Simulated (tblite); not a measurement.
# C2AgNO (Ag(CO)(CN)): levels of theory compared

Wanted: a comparison of 3 runs (GFN1-xTB, GFN2-xTB, IPEA1-xTB) of C2AgNO (Ag(CO)(CN)). Input form: a Python script.

The calculation is run with tblite 0.8.0.

14 further runs of the same task are left out: 14 set aside as unsound or not needed.

### Step 1. The molecule

C2AgNO: 5 atoms, total charge 0, spin state singlet. SMILES: `N#[C][Ag]<-[C-]#[O+]`. The Ag1–C4 distance was set to 2.655 Å, away from the relaxed value.

Bond lengths: Ag1–C2 1.990 Å, C2–O3 1.134 Å, C4–N5 1.150 Å. Angles: Ag1–C2–O3 140.1°.

### Step 2. Energy and forces at GFN1-xTB (run 1)

Input file xtb_job.py:

```python
import json
import numpy as np
from tblite.interface import Calculator
from tblite.interface import symbols_to_numbers

geometry = """
Ag    -0.328576     0.800889     0.643332
C     -0.071896     0.505289     2.594942
O      0.336034    -0.273391     3.310682
C     -0.094730    -0.047330    -1.861530
N     -0.002730    -0.398210    -2.953240
"""
lines = [l.split() for l in geometry.strip().splitlines()]
symbols = [l[0] for l in lines]
numbers = np.array(symbols_to_numbers(symbols))
positions = np.array([l[1:4] for l in lines], float) / 0.5291772

calculator = Calculator("GFN1-xTB", numbers, positions, charge=0, uhf=0)
calculator.set("verbosity", 0)
calculator.set("accuracy", 0.1)
result = calculator.singlepoint()

print(f"E(total): {result.get('energy') * 2625.4996:.8f} kJ/mol")
eps = np.atleast_2d(result.get("orbital-energies")) * 27.211386
occ = np.atleast_2d(result.get("orbital-occupations"))
filled = occ.sum(axis=0) if eps.shape[0] == 1 else occ[0]
homo = np.nonzero(filled > 0.5)[0].max()
print("  MO   occupation   energy/eV")
for i in range(max(0, homo - 4), min(eps.shape[1], homo + 5)):
    print(f"{i + 1:4d} {filled[i]:10.4f} {eps[0, i]:12.4f}")
mu = result.get("dipole") * 2.541746
print(f"dipole: {np.linalg.norm(mu):.4f} D, components " + " ".join(f"{c:.4f}" for c in mu))
q = result.get("charges")
g = result.get("gradient")
print("atom     charge      dE/dx        dE/dy        dE/dz   (Eh/bohr)")
for i, s in enumerate(symbols):
    print(f"{s:<2}{i + 1:<3} {q[i]:9.4f} {g[i, 0]:12.7f} {g[i, 1]:12.7f} {g[i, 2]:12.7f}")
print(f"gradient norm {np.linalg.norm(g):.6f} Eh/bohr")
out = {k: np.asarray(result.get(k)).tolist() for k in ("energy", "gradient", "charges", "dipole", "orbital-energies", "orbital-occupations")}
out.update(symbols=symbols, positions=(positions * 0.529177210903).tolist())
json.dump(out, open("results.json", "w"))
```

On the command line:

```bash
$ python xtb_job.py
```

Output:

```text
E(total): -41410.43415022 kJ/mol
  MO   occupation   energy/eV
  11     2.0000     -13.1603
  12     2.0000     -12.4747
  13     2.0000     -12.3867
  14     2.0000     -12.3606
  15     2.0000     -10.8715
  16     0.0000      -9.3022
  17     0.0000      -9.2907
  18     0.0000      -7.7555
  19     0.0000      -5.9804
dipole: 7.3684 D, components -1.1581 3.3963 6.4356
atom     charge      dE/dx        dE/dy        dE/dz   (Eh/bohr)
Ag1      0.2395   -0.0028408    0.0118427    0.0421844
C 2      0.3241   -0.0023618    0.0040218   -0.0082567
O 3     -0.2712    0.0019962   -0.0034676    0.0062187
C 4      0.0061    0.0027261   -0.0106227   -0.0350846
N 5     -0.2986    0.0004802   -0.0017742   -0.0050618
gradient norm 0.058759 Eh/bohr
```

Wall time 0.31 s (1 thread of Intel Xeon at 2.70GHz, shared host).

### Step 3. Energy and gradient at GFN2-xTB (run 2)

Input file input.xyz:

```xyz
5

Ag    -0.328576     0.800889     0.643332
C     -0.071896     0.505289     2.594942
O      0.336034    -0.273391     3.310682
C     -0.094730    -0.047330    -1.861530
N     -0.002730    -0.398210    -2.953240
```

Input file xtb_job.py:

```python
import json
import numpy as np
from tblite.interface import Calculator
from tblite.interface import symbols_to_numbers

symbols = list(map(str, np.loadtxt("input.xyz", skiprows=2, usecols=0, dtype=str, ndmin=1)))
numbers = np.array(symbols_to_numbers(symbols))
positions = np.loadtxt("input.xyz", skiprows=2, usecols=(1, 2, 3), ndmin=2) / 0.5291772

calc = Calculator("GFN2-xTB", numbers, positions, charge=0, uhf=0)
calc.set("verbosity", 0)
calc.set("accuracy", 0.1)
sp = calc.singlepoint()

print(f"total energy: {sp.get('energy') * 27.211386:.8f} eV")
eps = np.atleast_2d(sp.get("orbital-energies")) * 27.211386
occ = np.atleast_2d(sp.get("orbital-occupations"))
filled = occ.sum(axis=0) if eps.shape[0] == 1 else occ[0]
homo = np.nonzero(filled > 0.5)[0].max()
print("  MO   occupation   energy/eV")
for i in range(max(0, homo - 4), min(eps.shape[1], homo + 5)):
    print(f"{i + 1:4d} {filled[i]:10.4f} {eps[0, i]:12.4f}")
mu = sp.get("dipole") * 2.541746
print(f"Dipole moment: {np.linalg.norm(mu):.4f} D, components " + " ".join(f"{c:.4f}" for c in mu))
q = sp.get("charges")
g = sp.get("gradient")
print("atom     charge      dE/dx        dE/dy        dE/dz   (Eh/bohr)")
for i, s in enumerate(symbols):
    print(f"{s:<2}{i + 1:<3} {q[i]:9.4f} {g[i, 0]:12.7f} {g[i, 1]:12.7f} {g[i, 2]:12.7f}")
print(f"gradient norm {np.linalg.norm(g):.6f} Eh/bohr")
out = {k: np.asarray(sp.get(k)).tolist() for k in ("energy", "gradient", "charges", "dipole", "orbital-energies", "orbital-occupations")}
out.update(symbols=symbols, positions=(positions * 0.529177210903).tolist())
json.dump(out, open("results.json", "w"))
```

On the command line:

```bash
$ python xtb_job.py
```

Output:

```text
total energy: -408.96672978 eV
  MO   occupation   energy/eV
  11     2.0000     -11.3347
  12     2.0000     -11.1774
  13     2.0000     -11.1770
  14     2.0000     -11.0867
  15     2.0000     -10.7648
  16     0.0000      -8.7249
  17     0.0000      -8.6468
  18     0.0000      -5.7749
  19     0.0000      -5.5213
Dipole moment: 6.5674 D, components -0.7408 2.4436 6.0507
atom     charge      dE/dx        dE/dy        dE/dz   (Eh/bohr)
Ag1      0.0777   -0.0030713    0.0120914    0.0399725
C 2      0.1411    0.0010268   -0.0023768   -0.0012827
O 3     -0.0662   -0.0011884    0.0025827    0.0002014
C 4      0.0287    0.0019072   -0.0072445   -0.0234482
N 5     -0.1813    0.0013256   -0.0050528   -0.0154429
gradient norm 0.051397 Eh/bohr
```

Wall time 0.25 s (1 thread of Intel Xeon at 2.70GHz, shared host).

### Step 4. Energy and forces at IPEA1-xTB (run 3)

Input file geom.xyz:

```xyz
5
start geometry
Ag    -0.328576     0.800889     0.643332
C     -0.071896     0.505289     2.594942
O      0.336034    -0.273391     3.310682
C     -0.094730    -0.047330    -1.861530
N     -0.002730    -0.398210    -2.953240
```

Input file job.py:

```python
# IPEA1-xTB energy and gradient
import json
import numpy as np
from tblite.interface import Calculator
from tblite.interface import symbols_to_numbers

symbols = list(map(str, np.loadtxt("geom.xyz", skiprows=2, usecols=0, dtype=str, ndmin=1)))
numbers = np.array(symbols_to_numbers(symbols))
positions = np.loadtxt("geom.xyz", skiprows=2, usecols=(1, 2, 3), ndmin=2) / 0.529177210903

calculator = Calculator("IPEA1-xTB", numbers, positions, charge=0, uhf=0)
calculator.set("accuracy", 0.1)
calculator.add("spin-polarization", 1.0)
res = calculator.singlepoint()

print(f"Energy: {res.get('energy') * 27.211386:.8f} eV")
eps = np.atleast_2d(res.get("orbital-energies")) * 27.211386
occ = np.atleast_2d(res.get("orbital-occupations"))
filled = occ.sum(axis=0) if eps.shape[0] == 1 else occ[0]
homo = np.nonzero(filled > 0.5)[0].max()
print(f"HOMO {eps[0, homo]:.4f} eV")
if homo + 1 < eps.shape[1]:
    print(f"LUMO {eps[0, homo + 1]:.4f} eV, gap {eps[0, homo + 1] - eps[0, homo]:.4f} eV")
mu = res.get("dipole") * 2.541746
print(f"Dipole moment: {np.linalg.norm(mu):.4f} D, components " + " ".join(f"{c:.4f}" for c in mu))
q = res.get("charges")
g = res.get("gradient")
print("atom     charge      dE/dx        dE/dy        dE/dz   (Eh/bohr)")
for i, s in enumerate(symbols):
    print(f"{s:<2}{i + 1:<3} {q[i]:9.4f} {g[i, 0]:12.7f} {g[i, 1]:12.7f} {g[i, 2]:12.7f}")
print(f"gradient norm {np.linalg.norm(g):.6f} Eh/bohr")
out = {k: np.asarray(res.get(k)).tolist() for k in ("energy", "gradient", "charges", "dipole", "orbital-energies", "orbital-occupations")}
out.update(symbols=symbols, positions=(positions * 0.529177210903).tolist())
json.dump(out, open("results.json", "w"))
```

On the command line:

```bash
$ python job.py
```

Output:

```text
------------------------------------------------------------
  cycle        total energy    energy error   density error
------------------------------------------------------------
      1     -16.36977355445  -1.6592814E+01   4.9629991E-01
      2     -16.22574991326   1.4402364E-01   4.5768620E-01
      3     -16.83350030071  -6.0775039E-01   2.4353102E-01
      4     -16.95424640464  -1.2074610E-01   1.3932248E-01
      5     -17.06688518184  -1.1263878E-01   2.5593663E-02
      6     -17.06947673022  -2.5915484E-03   2.4102601E-02
      7     -17.07293862616  -3.4618959E-03   7.5369151E-03
      8     -17.07288007749   5.8548669E-05   6.3380868E-03
      9     -17.07313525034  -2.5517286E-04   8.6939530E-04
     10     -17.07313917242  -3.9220754E-06   8.6678742E-05
     11     -17.07313919914  -2.6718876E-08   2.5302675E-05
     12     -17.07313920143  -2.2867148E-09   3.1128498E-06
     13     -17.07313920147  -3.9602099E-11   5.5652759E-07
------------------------------------------------------------

 total:                                   0.011 sec
Energy: -464.58378104 eV
HOMO -11.3163 eV
LUMO -8.3308 eV, gap 2.9855 eV
Dipole moment: 8.0214 D, components -0.7659 2.6962 7.5158
atom     charge      dE/dx        dE/dy        dE/dz   (Eh/bohr)
Ag1      0.2517   -0.0066002    0.0209907    0.0486001
C 2      0.1535   -0.0279078    0.0548177   -0.0367251
O 3     -0.1150    0.0288514   -0.0553876    0.0480460
C 4      0.0066    0.0037869   -0.0129956   -0.0358818
N 5     -0.2967    0.0018697   -0.0074252   -0.0240391
gradient norm 0.127650 Eh/bohr
```

Wall time 0.33 s (1 thread of Intel Xeon at 2.70GHz, shared host).

### Step 5. The series

```csv
run,level,spin polarization,energy (Eh),dipole moment (D),HOMO energy (eV),LUMO energy (eV),wall time
1,GFN1-xTB,–,-15.772402,7.37,-10.87,-9.30,0.31 s
2,GFN2-xTB,–,-15.029250,6.57,-10.76,-8.72,0.25 s
3,IPEA1-xTB,1,-17.073139,8.02,-11.32,-8.33,0.33 s
```

### Step 6. Outcome

| quantity | value |
| --- | --- |
| run 3: total energy | -17.07314 Eh |
| run 3: dipole moment | 8.02 D |
| run 3: HOMO energy | -11.32 eV |
| run 3: LUMO energy | -8.33 eV |
| run 3: HOMO–LUMO gap | 2.99 eV |
| run 3: largest force on an atom | 4.052 eV/Å |

What this shows: The dipole moment (its size) runs from 6.57 D (GFN2-xTB) to 8.02 D (IPEA1-xTB). The HOMO–LUMO gap runs from 1.57 eV (GFN1-xTB) to 2.99 eV (IPEA1-xTB). Force-field and semi-empirical energies have zeros of their own, so their totals don't compare. All runs together took 0.89 s, the longest 0.33 s.
